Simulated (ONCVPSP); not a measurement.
# Pa, ONCV: a sweep of the qcut of the p channel, part 2 of 2

Aim: generate and test one potential in full, then change the qcut of the p channel and see what happens to hardness, ghosts and transferability.

ONCVPSP 4.0.1; first potential LDA (Perdew-Wang 92), fully relativistic. Earlier steps stand in the parts before.

## 6. Changed: qcut of the p channel (1/bohr) = 5.3

The input, Pa.dat:

```
# ATOM AND REFERENCE CONFIGURATION
# atsym  z   nc   nv     iexc    psfile
  Pa 91.00   13    4  -001012      upf
#
#   n    l    f
    1    0    2.00
    2    0    2.00
    2    1    6.00
    3    0    2.00
    3    1    6.00
    3    2   10.00
    4    0    2.00
    4    1    6.00
    4    2   10.00
    4    3   14.00
    5    0    2.00
    5    1    6.00
    5    2   10.00
    5    3    2.00
    6    0    2.00
    6    1    6.00
    6    2    1.00
#
# PSEUDOPOTENTIAL AND OPTIMIZATION
# lmax
    3
#
#   l,   rc,      ep,       ncon, nbas, qcut
    0    1.80    0.00    4    7    4.00
    1    3.10    0.00    5    8    5.30
    2    2.70    0.00    3    6    3.70
    3    2.15    0.00    4    9    9.10
#
# LOCAL POTENTIAL
# lloc, lpopt,  rc(5),   dvloc0
    4    5    1.30    1.00
#
# VANDERBILT-KLEINMAN-BYLANDER PROJECTORs
# l, nproj, debl
    0    1    3.50
    1    3    2.80
    2    2    0.70
    3    2    1.70
#
# MODEL CORE CHARGE
# icmod, fcfact, rcfact
    3    4.50    1.60
#
# LOG DERIVATIVE ANALYSIS
# epsh1, epsh2, depsh
   -4.00    5.00    0.02
#
# OUTPUT GRID
# rlmax, drl
    6.00    0.01
#
# TEST CONFIGURATIONS
# ncnf
    4
# nvcnf
#   n    l    f
    5
    5    3    2.00
    6    0    2.00
    6    1    6.00
    6    2    1.00
    7    0    2.00
#
    5
    5    3    2.00
    6    0    2.00
    6    1    6.00
    6    2    1.00
    7    0    1.00
#
    4
    5    3    2.00
    6    0    2.00
    6    1    6.00
    6    2    0.00
#
    6
    5    3    2.00
    6    0    2.00
    6    1    6.00
    6    2    1.00
    7    0    1.00
    7    1    1.00
#
```

Started as:

```
$ oncvpspr.x < Pa.dat > Pa.out
```

Output in Pa.out (without the consistency checks and plot data):

```text
ONCVPSP  (Optimized Norm-Conservinng Vanderbilt PSeudopotential)
relativistic version 4.0.1

[... all-electron levels as in step 2 ...]

Begin loop to  construct optimized pseudo wave functions
and semi-local pseudopoentials for all angular momenta

Calculating optimized projector #   1

 for l=   0

    Fraction of norm inside rc  0.750203
    Optimizing pswf for qcut=   4.00 a_B^-1,  ecut=   8.00 Ha
    Residual kinetic energy error=  1.64D-02 Ha

    Energy error per electron        Cutoff
         Ha          eV             Ha
         0.01000     0.27211        9.70
         0.00100     0.02721       33.21
         0.00010     0.00272       40.06
         0.00001     0.00027       56.84

WARNING wellstate: moderately localized bound state found for n= 7 l=  1
WARNING scattering state with energy  0.05000000
WARNING will be used for the first projector

   Wellstate for l =  1  n =  8 kap= -2
     eigenvalue =   0.0500
     asymptotic potential =   0.5500
     half-point radius =  7.7422

   Wellstate for l =  1  n = 10 kap= -2
     eigenvalue =   2.8500
     asymptotic potential =   3.3500
     half-point radius =  5.1399

Calculating optimized projector #   1

 for l=   1

    Fraction of norm inside rc  0.952049
    Optimizing pswf for qcut=   5.30 a_B^-1,  ecut=  14.07 Ha
    Residual kinetic energy error=  2.26D-07 Ha

    Energy error per electron        Cutoff
         Ha          eV             Ha
         0.01000     0.27211        3.25
         0.00100     0.02721        8.14
         0.00010     0.00272       10.34
         0.00001     0.00027       11.88

Calculating optimized projector #   2

 for l=   1

    Fraction of norm inside rc  0.128442
    Optimizing pswf for qcut=   5.30 a_B^-1,  ecut=  14.07 Ha
    Residual kinetic energy error=  3.12D-07 Ha

    Energy error per electron        Cutoff
         Ha          eV             Ha
         0.01000     0.27211        2.94
         0.00100     0.02721        7.46
         0.00010     0.00272       10.22
         0.00001     0.00027       11.96

Calculating optimized projector #   3

 for l=   1

    Fraction of norm inside rc  0.119160
    Optimizing pswf for qcut=   5.30 a_B^-1,  ecut=  14.07 Ha
    Residual kinetic energy error=  2.10D-04 Ha

    Energy error per electron        Cutoff
         Ha          eV             Ha
         0.01000     0.27211        8.66
         0.00100     0.02721       12.28
         0.00010     0.00272       18.29
         0.00001     0.00027       33.88

   Wellstate for l =  1  n =  8 kap=  1
     eigenvalue =   1.2715

   Wellstate for l =  1  n = 10 kap=  1
     eigenvalue =   2.8063

Calculating optimized projector #   1

 for l=   1

    Fraction of norm inside rc  0.982130
    Optimizing pswf for qcut=   5.30 a_B^-1,  ecut=  14.07 Ha
    Residual kinetic energy error=  1.06D-07 Ha

    Energy error per electron        Cutoff
         Ha          eV             Ha
         0.01000     0.27211        4.14
         0.00100     0.02721        5.34
         0.00010     0.00272        8.24
         0.00001     0.00027       10.95

Calculating optimized projector #   2

 for l=   1

    Fraction of norm inside rc  0.160189
    Optimizing pswf for qcut=   5.30 a_B^-1,  ecut=  14.07 Ha
    Residual kinetic energy error=  3.00D-07 Ha

    Energy error per electron        Cutoff
         Ha          eV             Ha
         0.01000     0.27211        3.63
         0.00100     0.02721        5.10
         0.00010     0.00272        9.06
         0.00001     0.00027       11.53

Calculating optimized projector #   3

 for l=   1

    Fraction of norm inside rc  0.142095
    Optimizing pswf for qcut=   5.30 a_B^-1,  ecut=  14.07 Ha
    Residual kinetic energy error=  1.72D-04 Ha

    Energy error per electron        Cutoff
         Ha          eV             Ha
         0.01000     0.27211        6.05
         0.00100     0.02721       11.62
         0.00010     0.00272       15.11
         0.00001     0.00027       32.68

   Wellstate for l =  2  n =  7 kap= -3
     eigenvalue =   0.1877
     asymptotic potential =   0.6877
     half-point radius =  4.6184

Calculating optimized projector #   1

 for l=   2

    Fraction of norm inside rc  0.496752
    Optimizing pswf for qcut=   3.70 a_B^-1,  ecut=   6.85 Ha
    Residual kinetic energy error=  6.71D-06 Ha

    Energy error per electron        Cutoff
         Ha          eV             Ha
         0.01000     0.27211        3.22
         0.00100     0.02721        4.36
         0.00010     0.00272        5.27
         0.00001     0.00027        6.66

Calculating optimized projector #   2

 for l=   2

    Fraction of norm inside rc  0.216374
    Optimizing pswf for qcut=   3.70 a_B^-1,  ecut=   6.85 Ha
    Residual kinetic energy error=  2.05D-05 Ha

    Energy error per electron        Cutoff
         Ha          eV             Ha
         0.01000     0.27211        3.54
         0.00100     0.02721        4.65
         0.00010     0.00272        5.69
         0.00001     0.00027       10.14

   Wellstate for l =  2  n =  7 kap=  2
     eigenvalue =   0.1640

Calculating optimized projector #   1

 for l=   2

    Fraction of norm inside rc  0.538700
    Optimizing pswf for qcut=   3.70 a_B^-1,  ecut=   6.85 Ha
    Residual kinetic energy error=  5.85D-06 Ha

    Energy error per electron        Cutoff
         Ha          eV             Ha
         0.01000     0.27211        3.48
         0.00100     0.02721        4.71
         0.00010     0.00272        5.70
         0.00001     0.00027        7.15

Calculating optimized projector #   2

 for l=   2

    Fraction of norm inside rc  0.213366
    Optimizing pswf for qcut=   3.70 a_B^-1,  ecut=   6.85 Ha
    Residual kinetic energy error=  2.70D-05 Ha

    Energy error per electron        Cutoff
         Ha          eV             Ha
         0.01000     0.27211        3.80
         0.00100     0.02721        5.01
         0.00010     0.00272        6.24
         0.00001     0.00027        9.71

   Wellstate for l =  3  n =  7 kap= -4
     eigenvalue =   1.1539
     asymptotic potential =   1.6539
     half-point radius =  4.2846

Calculating optimized projector #   1

 for l=   3

    Fraction of norm inside rc  0.817094
    Optimizing pswf for qcut=   9.10 a_B^-1,  ecut=  41.39 Ha
    Residual kinetic energy error=  3.15D-08 Ha

    Energy error per electron        Cutoff
         Ha          eV             Ha
         0.01000     0.27211       24.03
         0.00100     0.02721       28.77
         0.00010     0.00272       32.47
         0.00001     0.00027       35.65

Calculating optimized projector #   2

 for l=   3

    Fraction of norm inside rc  0.122229
    Optimizing pswf for qcut=   9.10 a_B^-1,  ecut=  41.39 Ha
    Residual kinetic energy error=  2.17D-07 Ha

    Energy error per electron        Cutoff
         Ha          eV             Ha
         0.01000     0.27211       23.90
         0.00100     0.02721       29.37
         0.00010     0.00272       33.52
         0.00001     0.00027       36.95

   Wellstate for l =  3  n =  7 kap=  3
     eigenvalue =   1.1272

Calculating optimized projector #   1

 for l=   3

[... 252 lines left out ...]

ea(ii),et,emin,emax -5.460309E-01 -6.006340E-01 -6.006340E-01 -6.006340E-01
run_config_r: WARNING for fully non-local PS atom,
 WARNING no output for configuration 3

Test configuration 3

   n   l kap    f        eae           eps        diff
   1   0  -1  2.0000-4142.84796981
   2   0  -1  2.0000 -771.19370304
   2   1  -2  4.0000 -610.25937694
   2   1   1  2.0000 -743.43323488
   3   0  -1  2.0000 -194.50209214
   3   1  -2  4.0000 -151.30467788
   3   1   1  2.0000 -181.89561032
   3   2  -3  6.0000 -125.00913283
   3   2   2  4.0000 -131.25288223
   4   0  -1  2.0000  -49.75456625
   4   1  -2  4.0000  -36.16292688
   4   1   1  2.0000  -44.10246543
   4   2  -3  6.0000  -25.66988691
   4   2   2  4.0000  -27.13388294
   4   3  -4  8.0000  -13.42483287
   4   3   3  6.0000  -13.80227476
   5   0  -1  2.0000  -11.60085945
   5   1  -2  4.0000   -7.56502236
   5   1   1  2.0000   -9.42502447
   5   2  -3  6.0000   -4.11515006
   5   2   2  4.0000   -4.38882654
   5   3  -4  1.1429   -0.88199686   -0.88178498    2.12E-04
   5   3   3  0.8571   -0.90977536   -0.90946473    3.11E-04
   6   0  -1  2.0000   -2.49484974   -2.49484849    1.25E-06
   6   1  -2  4.0000   -1.55231127   -1.55345307   -1.14E-03
   6   1   1  2.0000   -1.86619960   -1.86652134   -3.22E-04
   6   2  -3  0.0000   -0.79862678   -0.79862678    0.00E+00
   6   2   2  0.0000   -0.82750907   -0.82750907    0.00E+00

    Total energies and differences
      AE_ref= -2.72875239E+04  AE_tst= -2.72868602E+04  dif=  6.64E-01
      PS_ref= -4.32869409E+01  PS_tst= -4.26226790E+01  dif=  6.64E-01
      PSP excitation error= -6.07E-04

Test configuration 4

psatom_r: WARNING lschvkbb convergence error n,l,kap,iter=   2   0  -1

ea(ii),et,emin,emax -5.460309E-01 -6.006340E-01 -6.006340E-01 -6.006340E-01

psatom_r: WARNING lschvkbb convergence error n,l,kap,iter=   2   0  -1

ea(ii),et,emin,emax -5.460309E-01 -6.006340E-01 -6.006340E-01 -6.006340E-01

psatom_r: WARNING lschvkbb convergence error n,l,kap,iter=   2   0  -1

ea(ii),et,emin,emax -5.460309E-01 -6.006340E-01 -6.006340E-01 -6.006340E-01

psatom_r: WARNING lschvkbb convergence error n,l,kap,iter=   2   0  -1

ea(ii),et,emin,emax -5.460309E-01 -6.006340E-01 -6.006340E-01 -6.006340E-01

psatom_r: WARNING lschvkbb convergence error n,l,kap,iter=   2   0  -1

ea(ii),et,emin,emax -5.460309E-01 -6.006340E-01 -6.006340E-01 -6.006340E-01

psatom_r: WARNING lschvkbb convergence error n,l,kap,iter=   2   0  -1

ea(ii),et,emin,emax -5.460309E-01 -6.006340E-01 -6.006340E-01 -6.006340E-01

psatom_r: WARNING lschvkbb convergence error n,l,kap,iter=   2   0  -1

ea(ii),et,emin,emax -5.460309E-01 -6.006340E-01 -6.006340E-01 -6.006340E-01

psatom_r: WARNING lschvkbb convergence error n,l,kap,iter=   2   0  -1

	
ea(ii),et,emin,emax -5.460309E-01 -6.006340E-01 -6.006340E-01 -6.006340E-01

psatom_r: WARNING lschvkbb convergence error n,l,kap,iter=   2   0  -1

ea(ii),et,emin,emax -5.460309E-01 -6.006340E-01 -6.006340E-01 -6.006340E-01

psatom_r: WARNING lschvkbb convergence error n,l,kap,iter=   2   0  -1

ea(ii),et,emin,emax -5.460309E-01 -6.006340E-01 -6.006340E-01 -6.006340E-01

psatom_r: WARNING lschvkbb convergence error n,l,kap,iter=   2   0  -1

ea(ii),et,emin,emax -5.460309E-01 -6.006340E-01 -6.006340E-01 -6.006340E-01

psatom_r: WARNING lschvkbb convergence error n,l,kap,iter=   2   0  -1

ea(ii),et,emin,emax -5.460309E-01 -6.006340E-01 -6.006340E-01 -6.006340E-01

psatom_r: WARNING lschvkbb convergence error n,l,kap,iter=   2   0  -1

ea(ii),et,emin,emax -5.460309E-01 -6.006340E-01 -6.006340E-01 -6.006340E-01

psatom_r: WARNING lschvkbb convergence error n,l,kap,iter=   2   0  -1

ea(ii),et,emin,emax -5.460309E-01 -6.006340E-01 -6.006340E-01 -6.006340E-01

psatom_r: WARNING lschvkbb convergence error n,l,kap,iter=   2   0  -1

ea(ii),et,emin,emax -5.460309E-01 -6.006340E-01 -6.006340E-01 -6.006340E-01

psatom_r: WARNING lschvkbb convergence error n,l,kap,iter=   2   0  -1

ea(ii),et,emin,emax -5.460309E-01 -6.006340E-01 -6.006340E-01 -6.006340E-01

psatom_r: WARNING lschvkbb convergence error n,l,kap,iter=   2   0  -1

ea(ii),et,emin,emax -5.460309E-01 -6.006340E-01 -6.006340E-01 -6.006340E-01

psatom_r: WARNING lschvkbb convergence error n,l,kap,iter=   2   0  -1

ea(ii),et,emin,emax -5.460309E-01 -6.006340E-01 -6.006340E-01 -6.006340E-01

psatom_r: WARNING lschvkbb convergence error n,l,kap,iter=   2   0  -1

ea(ii),et,emin,emax -5.460309E-01 -6.006340E-01 -6.006340E-01 -6.006340E-01

psatom_r: WARNING lschvkbb convergence error n,l,kap,iter=   2   0  -1

ea(ii),et,emin,emax -5.460309E-01 -6.006340E-01 -6.006340E-01 -6.006340E-01

psatom_r: WARNING lschvkbb convergence error n,l,kap,iter=   2   0  -1

ea(ii),et,emin,emax -5.460309E-01 -6.006340E-01 -6.006340E-01 -6.006340E-01

psatom_r: WARNING lschvkbb convergence error n,l,kap,iter=   2   0  -1

ea(ii),et,emin,emax -5.460309E-01 -6.006340E-01 -6.006340E-01 -6.006340E-01

psatom_r: WARNING lschvkbb convergence error n,l,kap,iter=   2   0  -1

ea(ii),et,emin,emax -5.460309E-01 -6.006340E-01 -6.006340E-01 -6.006340E-01

psatom_r: WARNING lschvkbb convergence error n,l,kap,iter=   2   0  -1

ea(ii),et,emin,emax -5.460309E-01 -6.006340E-01 -6.006340E-01 -6.006340E-01

psatom_r: WARNING lschvkbb convergence error n,l,kap,iter=   2   0  -1

ea(ii),et,emin,emax -5.460309E-01 -6.006340E-01 -6.006340E-01 -6.006340E-01

psatom_r: WARNING lschvkbb convergence error n,l,kap,iter=   2   0  -1

ea(ii),et,emin,emax -5.460309E-01 -6.006340E-01 -6.006340E-01 -6.006340E-01

psatom_r: WARNING lschvkbb convergence error n,l,kap,iter=   2   0  -1

ea(ii),et,emin,emax -5.460309E-01 -6.006340E-01 -6.006340E-01 -6.006340E-01

psatom_r: WARNING lschvkbb convergence error n,l,kap,iter=   2   0  -1

ea(ii),et,emin,emax -5.460309E-01 -6.006340E-01 -6.006340E-01 -6.006340E-01

psatom_r: WARNING lschvkbb convergence error n,l,kap,iter=   2   0  -1

ea(ii),et,emin,emax -5.460309E-01 -6.006340E-01 -6.006340E-01 -6.006340E-01

psatom_r: WARNING lschvkbb convergence error n,l,kap,iter=   2   0  -1

ea(ii),et,emin,emax -5.460309E-01 -6.006340E-01 -6.006340E-01 -6.006340E-01

psatom_r: WARNING lschvkbb convergence error n,l,kap,iter=   2   0  -1

 
ea(ii),et,emin,emax -5.460309E-01 -6.006340E-01 -6.006340E-01 -6.006340E-01

psatom_r: WARNING lschvkbb convergence error n,l,kap,iter=   2   0  -1

!
ea(ii),et,emin,emax -5.460309E-01 -6.006340E-01 -6.006340E-01 -6.006340E-01

psatom_r: WARNING lschvkbb convergence error n,l,kap,iter=   2   0  -1

"
ea(ii),et,emin,emax -5.460309E-01 -5.900357E-01 -5.900357E-01 -5.900357E-01

psatom_r: WARNING lschvkbb convergence error n,l,kap,iter=   2   0  -1

#
ea(ii),et,emin,emax -5.460309E-01 -5.651217E-01 -5.651217E-01 -5.651217E-01

psatom_r: WARNING lschvkbb convergence error n,l,kap,iter=   2   0  -1

$
ea(ii),et,emin,emax -5.460309E-01 -5.403694E-01 -5.403694E-01 -5.403694E-01

psatom_r: WARNING lschvkbb convergence error n,l,kap,iter=   2   0  -1

%
ea(ii),et,emin,emax -5.460309E-01 -5.157873E-01 -5.157873E-01 -5.157873E-01

psatom_r: WARNING lschvkbb convergence error n,l,kap,iter=   2   0  -1

&
ea(ii),et,emin,emax -5.460309E-01 -4.914278E-01 -4.914278E-01 -4.914278E-01

psatom_r: WARNING lschvkbb convergence error n,l,kap,iter=   2   0  -1

'
ea(ii),et,emin,emax -5.460309E-01 -4.914278E-01 -4.914278E-01 -4.914278E-01

psatom_r: WARNING lschvkbb convergence error n,l,kap,iter=   2   0  -1

(
ea(ii),et,emin,emax -5.460309E-01 -4.914278E-01 -4.914278E-01 -4.914278E-01

psatom_r: WARNING lschvkbb convergence error n,l,kap,iter=   4   3  -4

)
ea(ii),et,emin,emax -8.934333E-02 -8.040899E-02 -8.040899E-02 -8.040899E-02

psatom_r: WARNING lschvkbb convergence error n,l,kap,iter=   2   0  -1

)
ea(ii),et,emin,emax -5.460309E-01 -4.914278E-01 -4.914278E-01 -4.914278E-01

psatom_r: WARNING lschvkbb convergence error n,l,kap,iter=   4   3  -4

*
ea(ii),et,emin,emax -8.934333E-02 -8.040899E-02 -8.040899E-02 -8.040899E-02

psatom_r: WARNING lschvkbb convergence error n,l,kap,iter=   1   0  -1

*
ea(ii),et,emin,emax -1.661297E+00 -1.495168E+00 -1.495168E+00 -1.495168E+00

psatom_r: WARNING lschvkbb convergence error n,l,kap,iter=   2   1  -2

*
ea(ii),et,emin,emax -8.001045E-01 -7.200940E-01 -7.200940E-01 -7.200940E-01

psatom_r: WARNING lschvkbb convergence error n,l,kap,iter=   3   2  -3

*
ea(ii),et,emin,emax -1.739600E-01 -1.565640E-01 -1.565640E-01 -1.565640E-01

psatom_r: WARNING lschvkbb convergence error n,l,kap,iter=   2   0  -1

*
ea(ii),et,emin,emax -5.460309E-01 -4.914278E-01 -4.914278E-01 -4.914278E-01

psatom_r: WARNING lschvkbb convergence error n,l,kap,iter=   3   1  -2

*
ea(ii),et,emin,emax -1.176752E-01 -1.059076E-01 -1.059076E-01 -1.059076E-01
run_config_r: WARNING for fully non-local PS atom,
 WARNING no output for configuration 5
```

It took 7.8 s on 1 thread, shared host.

The projector energies used in the p channel were -1.222, 0.050, 2.850 Ha (j = l + 1/2); the program set a typed value aside.

3 tests gave no usable energy difference (5f2 6s2 6p6 6d1 7s2; 5f2 6s2 6p6 6d1 7s1; 5f2 6s2 6p6 6d1 7s1 7p1).

Excitation and ionisation energies from 5f2 6s2 6p6 6d1, with the error of the potential.

```tsv
valence configuration	charge	ΔE all-electron (eV)	error AE − PS (meV)
5f2 6s2 6p6 6d0	+3	18.059	-17
```

Against the first potential, the loose cutoff stays at 33 Ha, the largest error in the tests that it solved is -17 meV (5f2 6s2 6p6 6d0) and a bound ghost remains (s).

## 7. Results

What follows sums up all 2 parts.

Cutoffs, loose and tight: the cutoffs (Ha) at which the residual kinetic energy of the hardest occupied pseudo-wave falls to 1 and 0.1 mHa per electron; empty and scattering waves don't count. The number of plane waves in a given cell goes as the cutoff to the power 3/2; it is given for the loose cutoff, relative to the first potential. Test errors are all-electron less pseudo. The phase difference is the largest within 0.5 Ha of zero, over the channels with partial waves.

| qcut of the p channel (1/bohr) | outcome | cutoff, loose | cutoff, tight | plane waves, relative | bound ghosts | largest test error (meV) | phase difference near zero (rad) | swept channel's first wave, loose cutoff |
| --- | --- | --- | --- | --- | --- | --- | --- | --- |
| 3.2 (first) | generated | 33 Ha | 40 Ha | 1.00 | s | -17 (3 tests unsolved) | 0.032 | 5.5 Ha |
| 5.3 | generated | 33 Ha | 40 Ha | 1.00 | s | -17 (3 tests unsolved) | 0.032 | 8.1 Ha |

The loose cutoff is 33 Ha at 3.2 and 33 Ha at 5.3. The cutoff of the swept channel's first wave is 5.5 Ha at 3.2 and 8.1 Ha at 5.3. Every potential shown has a bound ghost; this setting does not remove it.

The first potential by itself. It has a bound ghost (s), a state that the atom doesn't have, and that rules the file out. By total energies transferability is good where solved: the largest error is 17 meV on 18.1 eV, for 5f2 6s2 6p6 6d0. Atomic tests can pass in spite of a ghost, since they solve only for the levels asked. Of the tests 3 gave no usable energy difference, which is a warning in itself.
